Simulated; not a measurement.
**ThSeO: a line through an energy map**

How does the energy of ThSeO (P4/nmm, No. 129; 6 atoms in the cell) vary with volume per atom, at c/a of the conventional cell = 1.550?

Method: DFT PBEsol, scalar-relativistic, plane waves, PAW.

71 further runs of the same task are left out: 71 set aside as unsound or not needed.

## Step 1: The starting structure

The structure is tetragonal, space group P4/nmm (No. 129). The conventional cell has a = 3.997 Å, b = 3.997 Å, c = 6.989 Å, α = 90.00°, β = 90.00°, γ = 90.00°. Around Th (site symmetry 4mm) lie 4 O at 2.39 Å and 5 Se at 3.08 to 3.13 Å. O (site symmetry -4m2) has 4 Th at 2.39 Å as nearest neighbours. Se (site symmetry 4mm) has 5 Th at 3.08 to 3.13 Å as nearest neighbours.

Structure file:

```xyz
6
Lattice="3.9965 0.0000 0.0000 0.0000 3.9965 0.0000 0.0000 0.0000 6.9890" Properties=species:S:1:pos:R:3 pbc="T T T"
Th    1.9983    0.0000    1.3157
Th    0.0000    1.9983    5.6733
O     0.0000    0.0000    0.0000
O     1.9983    1.9983    0.0000
Se    1.9983    0.0000    4.4433
Se    0.0000    1.9983    2.5457
```

It is the result of an earlier relaxation at this level (volume 18.61 Å³/atom; gap on the mesh: 0.58 eV).

## Step 2: What is varied

The energy is mapped over volume and the cell's shape.

The axes are (1) volume per atom: 11 values from 18.254 to 21.763 Å³; (2) c/a of the conventional cell: 11 values from 1.550 to 1.973.

Nothing else is relaxed (fractional coordinates fixed). Energies count from the relaxed crystal. Points are written as (first, second).

## Step 3: The run at (18.254 Å³, 1.550)

File input.yaml:

```yaml
crystal:
  lattice:
    - [4.1341210929, 0.0, 0.0]
    - [0.0, 4.1341210929, 0.0]
    - [0.0, 0.0, 6.4083011061]
  atoms:
    - { symbol: Th, position: [0.5, 0.0, 0.1882538166] }
    - { symbol: Th, position: [0.0, 0.5, 0.8117461834] }
    - { symbol: O, position: [0.0, 0.0, 0.0] }
    - { symbol: O, position: [0.5, 0.5, 0.0] }
    - { symbol: Se, position: [0.5, 0.0, 0.6357581257] }
    - { symbol: Se, position: [0.0, 0.5, 0.3642418743] }
basis:
  ecutwfc: 420
kpoints:
  mp_grid: { grid: [10, 10, 6] }
hamiltonian:
  xc: pbesol
scf:
  occupations: { method: gaussian, width: 0.05 }
output:
  forces: true
  stress: true
  eigenvalues: true
```

Launch:

```sh
$ dft run input.yaml --threads 4 --pin off --max-ram 10240MiB --backend cpu --events-out ev --progress --plain --runs-dir out
```

What it wrote (excerpt; [...] marks lines left out):

```text
Warning: RAYON_NUM_THREADS=4 ignored (pool sized by the plan → 4); use --threads N
[...]
Pseudopotentials: kind: paw
Pseudopotential: Th, paw, valence charge 12, recommended cutoff 420 eV (normal), Th.paw
Pseudopotential: O, paw, valence charge 6, recommended cutoff 420 eV (normal), O.paw
Pseudopotential: Se, paw, valence charge 16, recommended cutoff 420 eV (normal), Se.paw
Functional definition: PBEsol
[...]
Crystal: 6 atoms, lattice volume = 109.524 Å³
Basis set: ecut = 420 eV, 2165 PW (Γ), exchange–correlation on 60×60×90 points (8 copies of the dense FFT grid, shifted against one another)
Bands: 41, of which v1, the nominal top of the filled ones, is band 34 counted from 1 (33 counted from 0)
Symmetry: 16 space group operations
Space group: P4/nmm (ITA 129), of the structure as read, at distance tolerance 4.8e-5 Å
k-points: 84 of 600
[...]
SCF iter   1: F=—  HF=-38094.776426 eV  |F-HF|=—  |Δ(HF+E_count)|=         —  Δρ=1.17e-2  dr2=1.23e-1  ethr=1.77e-3  ⟨swp⟩=5.5  Hψ=13508  notcnv=0
[...]
SCF iter   7: F=-38094.757125 eV  HF=-38094.757125 eV  |F-HF|=1.41e-9  |Δ(HF+E_count)|=   1.67e-7  Δρ=4.18e-6  dr2=2.19e-8  ethr=1.47e-10  ⟨swp⟩=9.2  Hψ=15005  notcnv=0
[...]
SCF converged after 7 iterations
Free energy (F): -38094.757125 eV
[...]
E sigma→0 (E₀):  -38094.757125 eV
Fermi energy:    14.379889 eV
[...]
--- Forces (eV/Å), atoms counted from 1 ---
  atom   1  Th     0.00000000     0.00000000    -0.20007467
  atom   2  Th     0.00000000     0.00000000     0.20007467
  atom   3  O      0.00000000     0.00000000     0.00000000
  atom   4  O      0.00000000     0.00000000    -0.00000000
  atom   5  Se     0.00000000     0.00000000     0.62815292
  atom   6  Se     0.00000000     0.00000000    -0.62815292
[...]
--- Stress (GPa, compression-positive) ---
       -1.735367       0.000000       0.000000
        0.000000      -1.735367       0.000000
        0.000000       0.000000      10.226880
  P = ⅓ Tr σ = 2.2520 GPa (22.520 kbar)
--- Band table (eV; the first three rows and the last of 84) ---
[...]
```

It took 7.6 s on 4 threads of Arm Neoverse V1, shared host; peak memory 0.63 GiB.

On the map this point reads 55 meV/atom.

## Step 4: Point (18.605 Å³, 1.550)

Changes to input.yaml since step 3:

```diff
@@ -2,5 +2,5 @@
   lattice:
-    - [4.1341210929, 0.0, 0.0]
-    - [0.0, 4.1341210929, 0.0]
-    - [0.0, 0.0, 6.4083011061]
+    - [4.1604543723, 0.0, 0.0]
+    - [0.0, 4.1604543723, 0.0]
+    - [0.0, 0.0, 6.4491203225]
   atoms:
```

Launch:

```sh
$ dft run input.yaml --threads 4 --pin off --max-ram 10240MiB --backend cpu --events-out ev --progress --plain --runs-dir out
```

What it wrote (excerpt; [...] marks lines left out):

```text
Warning: RAYON_NUM_THREADS=4 ignored (pool sized by the plan → 4); use --threads N
[...]
[... 5 set-up lines as earlier in the session ...]
[...]
Crystal: 6 atoms, lattice volume = 111.630 Å³
Basis set: ecut = 420 eV, 2165 PW (Γ), exchange–correlation on 60×60×90 points (8 copies of the dense FFT grid, shifted against one another)
Bands: 41, of which v1, the nominal top of the filled ones, is band 34 counted from 1 (33 counted from 0)
[... 2 set-up lines as earlier in the session ...]
k-points: 84 of 600
[...]
SCF iter   1: F=—  HF=-38094.788420 eV  |F-HF|=—  |Δ(HF+E_count)|=         —  Δρ=1.18e-2  dr2=1.30e-1  ethr=1.77e-3  ⟨swp⟩=5.4  Hψ=13468  notcnv=0
[...]
SCF iter   7: F=-38094.768005 eV  HF=-38094.768005 eV  |F-HF|=4.18e-9  |Δ(HF+E_count)|=   1.85e-7  Δρ=4.10e-6  dr2=2.21e-8  ethr=1.47e-10  ⟨swp⟩=9.4  Hψ=15074  notcnv=0
[...]
SCF converged after 7 iterations
Free energy (F): -38094.768005 eV
[...]
E sigma→0 (E₀):  -38094.768005 eV
Fermi energy:    14.056384 eV
[...]
--- Forces (eV/Å), atoms counted from 1 ---
  atom   1  Th     0.00000000     0.00000000    -0.32053891
  atom   2  Th     0.00000000     0.00000000     0.32053891
  atom   3  O      0.00000000     0.00000000     0.00000000
  atom   4  O      0.00000000     0.00000000     0.00000000
  atom   5  Se     0.00000000     0.00000000     0.58530153
  atom   6  Se     0.00000000     0.00000000    -0.58530153
[...]
--- Stress (GPa, compression-positive) ---
       -4.420612       0.000000       0.000000
        0.000000      -4.420612       0.000000
        0.000000       0.000000       7.175801
  P = ⅓ Tr σ = -0.5551 GPa (-5.551 kbar)
--- Band table (eV; the first three rows and the last of 84) ---
[...]
```

It took 8.4 s on 4 threads of Arm Neoverse V1, shared host; peak memory 0.64 GiB.

That is 53 meV/atom from the zero.

## Step 5: The run at (18.956 Å³, 1.550)

Changes to input.yaml since step 4:

```diff
@@ -2,5 +2,5 @@
   lattice:
-    - [4.1604543723, 0.0, 0.0]
-    - [0.0, 4.1604543723, 0.0]
-    - [0.0, 0.0, 6.4491203225]
+    - [4.1864516328, 0.0, 0.0]
+    - [0.0, 4.1864516328, 0.0]
+    - [0.0, 0.0, 6.4894186759]
   atoms:
```

Launch:

```sh
$ dft run input.yaml --threads 4 --pin off --max-ram 10240MiB --backend cpu --events-out ev --progress --plain --runs-dir out
```

What it wrote (excerpt; [...] marks lines left out):

```text
Warning: RAYON_NUM_THREADS=4 ignored (pool sized by the plan → 4); use --threads N
[...]
[... 5 set-up lines as earlier in the session ...]
[...]
Crystal: 6 atoms, lattice volume = 113.736 Å³
Basis set: ecut = 420 eV, 2181 PW (Γ), exchange–correlation on 60×60×90 points (8 copies of the dense FFT grid, shifted against one another)
Bands: 41, of which v1, the nominal top of the filled ones, is band 34 counted from 1 (33 counted from 0)
[... 2 set-up lines as earlier in the session ...]
k-points: 84 of 600
[...]
SCF iter   1: F=—  HF=-38094.765216 eV  |F-HF|=—  |Δ(HF+E_count)|=         —  Δρ=1.20e-2  dr2=1.37e-1  ethr=1.77e-3  ⟨swp⟩=5.3  Hψ=13411  notcnv=0
[...]
SCF iter   7: F=-38094.743734 eV  HF=-38094.743734 eV  |F-HF|=2.70e-9  |Δ(HF+E_count)|=   2.21e-7  Δρ=4.15e-6  dr2=2.28e-8  ethr=1.47e-10  ⟨swp⟩=9.6  Hψ=15142  notcnv=0
[...]
SCF converged after 7 iterations
Free energy (F): -38094.743734 eV
[...]
E sigma→0 (E₀):  -38094.743734 eV
Fermi energy:    13.743799 eV
[...]
--- Forces (eV/Å), atoms counted from 1 ---
  atom   1  Th     0.00000000     0.00000000    -0.43114472
  atom   2  Th     0.00000000     0.00000000     0.43114472
  atom   3  O      0.00000000     0.00000000     0.00000000
  atom   4  O      0.00000000     0.00000000     0.00000000
  atom   5  Se     0.00000000     0.00000000     0.54460454
  atom   6  Se     0.00000000     0.00000000    -0.54460454
[...]
--- Stress (GPa, compression-positive) ---
       -6.842322       0.000000       0.000000
        0.000000      -6.842322       0.000000
        0.000000       0.000000       4.394864
  P = ⅓ Tr σ = -3.0966 GPa (-30.966 kbar)
--- Band table (eV; the first three rows and the last of 84) ---
[...]
```

Run time: 7.6 s. Hardware: 4 threads of Arm Neoverse V1, shared host; peak memory 0.64 GiB.

Energy on the map's scale: 57 meV/atom.

## Step 6: Changing settings: accuracy low

Changes to input.yaml since step 5:

```diff
@@ -22,3 +22,4 @@
   forces: true
+  eigenvalues: true
   stress: true
-  eigenvalues: true
+accuracy: low
```

Launch:

```sh
$ dft run input.yaml --threads 4 --pin off --max-ram 10240MiB --backend cpu --events-out ev --progress --plain --runs-dir out
```

What it wrote (excerpt; [...] marks lines left out):

```text
Warning: RAYON_NUM_THREADS=4 ignored (pool sized by the plan → 4); use --threads N
[...]
[... 5 set-up lines as earlier in the session ...]
[...]
Crystal: 6 atoms, lattice volume = 113.736 Å³
Basis set: ecut = 420 eV, 2181 PW (Γ), exchange–correlation on 60×60×90 points (8 copies of the dense FFT grid, shifted against one another)
Bands: 41, of which v1, the nominal top of the filled ones, is band 34 counted from 1 (33 counted from 0)
[... 2 set-up lines as earlier in the session ...]
k-points: 84 of 600
[...]
SCF iter   1: F=—  HF=-38094.765216 eV  |F-HF|=—  |Δ(HF+E_count)|=         —  Δρ=1.20e-2  dr2=1.37e-1  ethr=1.77e-3  ⟨swp⟩=5.3  Hψ=13411  notcnv=0
[...]
SCF iter   7: F=-38094.743734 eV  HF=-38094.743734 eV  |F-HF|=2.70e-9  |Δ(HF+E_count)|=   2.21e-7  Δρ=4.15e-6  dr2=2.28e-8  ethr=1.47e-10  ⟨swp⟩=9.6  Hψ=15142  notcnv=0
[...]
SCF converged after 7 iterations
Free energy (F): -38094.743734 eV
[...]
E sigma→0 (E₀):  -38094.743734 eV
Fermi energy:    13.743799 eV
[...]
--- Forces (eV/Å), atoms counted from 1 ---
  atom   1  Th     0.00000000     0.00000000    -0.43114472
  atom   2  Th     0.00000000     0.00000000     0.43114472
  atom   3  O      0.00000000     0.00000000     0.00000000
  atom   4  O      0.00000000     0.00000000     0.00000000
  atom   5  Se     0.00000000     0.00000000     0.54460454
  atom   6  Se     0.00000000     0.00000000    -0.54460454
[...]
--- Stress (GPa, compression-positive) ---
       -6.842322       0.000000       0.000000
        0.000000      -6.842322       0.000000
        0.000000       0.000000       4.394864
  P = ⅓ Tr σ = -3.0966 GPa (-30.966 kbar)
--- Band table (eV; the first three rows and the last of 84) ---
[...]
```

Run time: 8.1 s. Hardware: 4 threads of Arm Neoverse V1, shared host; peak memory 0.64 GiB.

```
    run     ending  energy change  pressure (GPa)  gap (eV)  force (eV/Å)  cycles   time
 step 5  converged              0            -3.1      0.86          0.54       7  7.6 s
variant  converged   0.0 meV/atom            -3.1      0.86          0.54       7  8.1 s
```

The changed keys (accuracy) make no visible difference here (energy 0.0 meV/atom).

## Step 7: Grid point (19.307 Å³, 1.550)

Changes to input.yaml since step 5:

```diff
@@ -2,5 +2,5 @@
   lattice:
-    - [4.1864516328, 0.0, 0.0]
-    - [0.0, 4.1864516328, 0.0]
-    - [0.0, 0.0, 6.4894186759]
+    - [4.2121333342, 0.0, 0.0]
+    - [0.0, 4.2121333342, 0.0]
+    - [0.0, 0.0, 6.5292278814]
   atoms:
```

Launch:

```sh
$ dft run input.yaml --threads 4 --pin off --max-ram 10240MiB --backend cpu --events-out ev --progress --plain --runs-dir out
```

What it wrote (excerpt; [...] marks lines left out):

```text
Warning: RAYON_NUM_THREADS=4 ignored (pool sized by the plan → 4); use --threads N
[...]
[... 5 set-up lines as earlier in the session ...]
[...]
Crystal: 6 atoms, lattice volume = 115.842 Å³
Basis set: ecut = 420 eV, 2225 PW (Γ), exchange–correlation on 60×60×90 points (8 copies of the dense FFT grid, shifted against one another)
Bands: 41, of which v1, the nominal top of the filled ones, is band 34 counted from 1 (33 counted from 0)
[... 1 set-up line as earlier in the session ...]
Space group: P4/nmm (ITA 129), of the structure as read, at distance tolerance 4.9e-5 Å
k-points: 84 of 600
[...]
SCF iter   1: F=—  HF=-38094.710129 eV  |F-HF|=—  |Δ(HF+E_count)|=         —  Δρ=1.21e-2  dr2=1.44e-1  ethr=1.77e-3  ⟨swp⟩=5.3  Hψ=13348  notcnv=0
[...]
SCF iter   7: F=-38094.687644 eV  HF=-38094.687644 eV  |F-HF|=9.90e-10  |Δ(HF+E_count)|=   2.54e-7  Δρ=4.20e-6  dr2=2.33e-8  ethr=1.47e-10  ⟨swp⟩=9.8  Hψ=15199  notcnv=0
[...]
SCF converged after 7 iterations
Free energy (F): -38094.687644 eV
[...]
E sigma→0 (E₀):  -38094.687644 eV
Fermi energy:    13.441376 eV
[...]
--- Forces (eV/Å), atoms counted from 1 ---
  atom   1  Th     0.00000000     0.00000000    -0.53279790
  atom   2  Th     0.00000000     0.00000000     0.53279790
  atom   3  O      0.00000000     0.00000000     0.00000000
  atom   4  O      0.00000000     0.00000000     0.00000000
  atom   5  Se     0.00000000     0.00000000     0.50594936
  atom   6  Se     0.00000000     0.00000000    -0.50594936
[...]
--- Stress (GPa, compression-positive) ---
       -9.027060       0.000000       0.000000
        0.000000      -9.027060       0.000000
        0.000000       0.000000       1.859934
  P = ⅓ Tr σ = -5.3981 GPa (-53.981 kbar)
--- Band table (eV; the first three rows and the last of 84) ---
[...]
```

Wall time 8.2 s (4 threads of Arm Neoverse V1, shared host); peak memory 0.65 GiB.

On the map this point reads 66 meV/atom.

## Step 8: Grid point (19.658 Å³, 1.550)

Changes to input.yaml since step 7:

```diff
@@ -2,5 +2,5 @@
   lattice:
-    - [4.2121333342, 0.0, 0.0]
-    - [0.0, 4.2121333342, 0.0]
-    - [0.0, 0.0, 6.5292278814]
+    - [4.2375056306, 0.0, 0.0]
+    - [0.0, 4.2375056306, 0.0]
+    - [0.0, 0.0, 6.568557478]
   atoms:
```

Launch:

```sh
$ dft run input.yaml --threads 4 --pin off --max-ram 10240MiB --backend cpu --events-out ev --progress --plain --runs-dir out
```

What it wrote (excerpt; [...] marks lines left out):

```text
Warning: RAYON_NUM_THREADS=4 ignored (pool sized by the plan → 4); use --threads N
[...]
[... 5 set-up lines as earlier in the session ...]
[...]
Crystal: 6 atoms, lattice volume = 117.948 Å³
Basis set: ecut = 420 eV, 2253 PW (Γ), exchange–correlation on 60×60×90 points (8 copies of the dense FFT grid, shifted against one another)
Bands: 41, of which v1, the nominal top of the filled ones, is band 34 counted from 1 (33 counted from 0)
[... 2 set-up lines as earlier in the session ...]
k-points: 84 of 600
[...]
SCF iter   1: F=—  HF=-38094.626225 eV  |F-HF|=—  |Δ(HF+E_count)|=         —  Δρ=1.22e-2  dr2=1.52e-1  ethr=1.77e-3  ⟨swp⟩=5.2  Hψ=13278  notcnv=0
[...]
SCF iter   7: F=-38094.602770 eV  HF=-38094.602770 eV  |F-HF|=1.33e-9  |Δ(HF+E_count)|=   2.87e-7  Δρ=4.25e-6  dr2=2.35e-8  ethr=1.47e-10  ⟨swp⟩=9.9  Hψ=15277  notcnv=0
[...]
SCF converged after 7 iterations
Free energy (F): -38094.602770 eV
[...]
E sigma→0 (E₀):  -38094.602770 eV
Fermi energy:    13.148643 eV
[...]
--- Forces (eV/Å), atoms counted from 1 ---
  atom   1  Th     0.00000000     0.00000000    -0.62622258
  atom   2  Th     0.00000000     0.00000000     0.62622258
  atom   3  O      0.00000000     0.00000000     0.00000000
  atom   4  O      0.00000000     0.00000000    -0.00000000
  atom   5  Se     0.00000000     0.00000000     0.46925542
  atom   6  Se     0.00000000     0.00000000    -0.46925542
[...]
--- Stress (GPa, compression-positive) ---
      -10.996419       0.000000       0.000000
        0.000000     -10.996419       0.000000
        0.000000       0.000000      -0.451496
  P = ⅓ Tr σ = -7.4814 GPa (-74.814 kbar)
--- Band table (eV; the first three rows and the last of 84) ---
[...]
```

Wall time 8.2 s (4 threads of Arm Neoverse V1, shared host); peak memory 0.66 GiB.

On the map this point reads 80 meV/atom.

## Step 9: Grid point (20.009 Å³, 1.550)

Changes to input.yaml since step 8:

```diff
@@ -2,5 +2,5 @@
   lattice:
-    - [4.2375056306, 0.0, 0.0]
-    - [0.0, 4.2375056306, 0.0]
-    - [0.0, 0.0, 6.568557478]
+    - [4.2625776759, 0.0, 0.0]
+    - [0.0, 4.2625776759, 0.0]
+    - [0.0, 0.0, 6.6074216554]
   atoms:
```

Launch:

```sh
$ dft run input.yaml --threads 4 --pin off --max-ram 10240MiB --backend cpu --events-out ev --progress --plain --runs-dir out
```

What it wrote (excerpt; [...] marks lines left out):

```text
[...]
SCF converged after 7 iterations
Free energy (F): -38094.491856 eV
[...]
E sigma→0 (E₀):  -38094.491856 eV
Fermi energy:    12.865067 eV
[...]
--- Forces (eV/Å), atoms counted from 1 ---
  atom   1  Th     0.00000000     0.00000000    -0.71208115
  atom   2  Th     0.00000000     0.00000000     0.71208115
  atom   3  O      0.00000000     0.00000000    -0.00000000
  atom   4  O      0.00000000     0.00000000    -0.00000000
  atom   5  Se     0.00000000     0.00000000     0.43441733
  atom   6  Se     0.00000000     0.00000000    -0.43441733
[...]
--- Stress (GPa, compression-positive) ---
      -12.770587       0.000000       0.000000
        0.000000     -12.770587       0.000000
        0.000000       0.000000      -2.559010
  P = ⅓ Tr σ = -9.3667 GPa (-93.667 kbar)
--- Band table (eV; the first three rows and the last of 84) ---
[...]
```

Wall time 8.6 s (4 threads of Arm Neoverse V1, shared host); peak memory 0.67 GiB.

On the map this point reads 99 meV/atom.

## Step 10: The run at (20.360 Å³, 1.550)

Changes to input.yaml since step 9:

```diff
@@ -2,5 +2,5 @@
   lattice:
-    - [4.2625776759, 0.0, 0.0]
-    - [0.0, 4.2625776759, 0.0]
-    - [0.0, 0.0, 6.6074216554]
+    - [4.2873581982, 0.0, 0.0]
+    - [0.0, 4.2873581982, 0.0]
+    - [0.0, 0.0, 6.6458339431]
   atoms:
```

Launch:

```sh
$ dft run input.yaml --threads 4 --pin off --max-ram 10240MiB --backend cpu --events-out ev --progress --plain --runs-dir out
```

What it wrote (excerpt; [...] marks lines left out):

```text
[...]
SCF converged after 7 iterations
Free energy (F): -38094.357342 eV
[...]
E sigma→0 (E₀):  -38094.357342 eV
Fermi energy:    12.590242 eV
[...]
--- Forces (eV/Å), atoms counted from 1 ---
  atom   1  Th     0.00000000     0.00000000    -0.79099915
  atom   2  Th     0.00000000     0.00000000     0.79099915
  atom   3  O      0.00000000     0.00000000     0.00000000
  atom   4  O      0.00000000     0.00000000     0.00000000
  atom   5  Se     0.00000000     0.00000000     0.40135884
  atom   6  Se     0.00000000     0.00000000    -0.40135884
[...]
--- Stress (GPa, compression-positive) ---
      -14.367365       0.000000       0.000000
        0.000000     -14.367365       0.000000
        0.000000       0.000000      -4.479911
  P = ⅓ Tr σ = -11.0715 GPa (-110.715 kbar)
--- Band table (eV; the first three rows and the last of 84) ---
[...]
```

Wall time 7.6 s (4 threads of Arm Neoverse V1, shared host); peak memory 0.66 GiB.

On the map this point reads 121 meV/atom.

## Step 11: Point (20.710 Å³, 1.550)

Changes to input.yaml since step 10:

```diff
@@ -2,5 +2,5 @@
   lattice:
-    - [4.2873581982, 0.0, 0.0]
-    - [0.0, 4.2873581982, 0.0]
-    - [0.0, 0.0, 6.6458339431]
+    - [4.3117861284, 0.0, 0.0]
+    - [0.0, 4.3117861284, 0.0]
+    - [0.0, 0.0, 6.6836996777]
   atoms:
```

Launch:

```sh
$ dft run input.yaml --threads 4 --pin off --max-ram 10240MiB --backend cpu --events-out ev --progress --plain --runs-dir out
```

What it wrote (excerpt; [...] marks lines left out):

```text
[...]
SCF converged after 7 iterations
Free energy (F): -38094.201955 eV
[...]
E sigma→0 (E₀):  -38094.201955 eV
Fermi energy:    12.324401 eV
[...]
--- Forces (eV/Å), atoms counted from 1 ---
  atom   1  Th     0.00000000     0.00000000    -0.86333820
  atom   2  Th     0.00000000     0.00000000     0.86333820
  atom   3  O      0.00000000     0.00000000    -0.00000000
  atom   4  O      0.00000000     0.00000000     0.00000000
  atom   5  Se     0.00000000     0.00000000     0.37007124
  atom   6  Se     0.00000000     0.00000000    -0.37007124
[...]
--- Stress (GPa, compression-positive) ---
      -15.799434       0.000000       0.000000
        0.000000     -15.799434       0.000000
        0.000000       0.000000      -6.226260
  P = ⅓ Tr σ = -12.6084 GPa (-126.084 kbar)
--- Band table (eV; the first three rows and the last of 84) ---
[...]
```

It took 7.7 s on 4 threads of Arm Neoverse V1, shared host; peak memory 0.66 GiB.

That is 147 meV/atom from the zero.

[end of part 1 of 2]
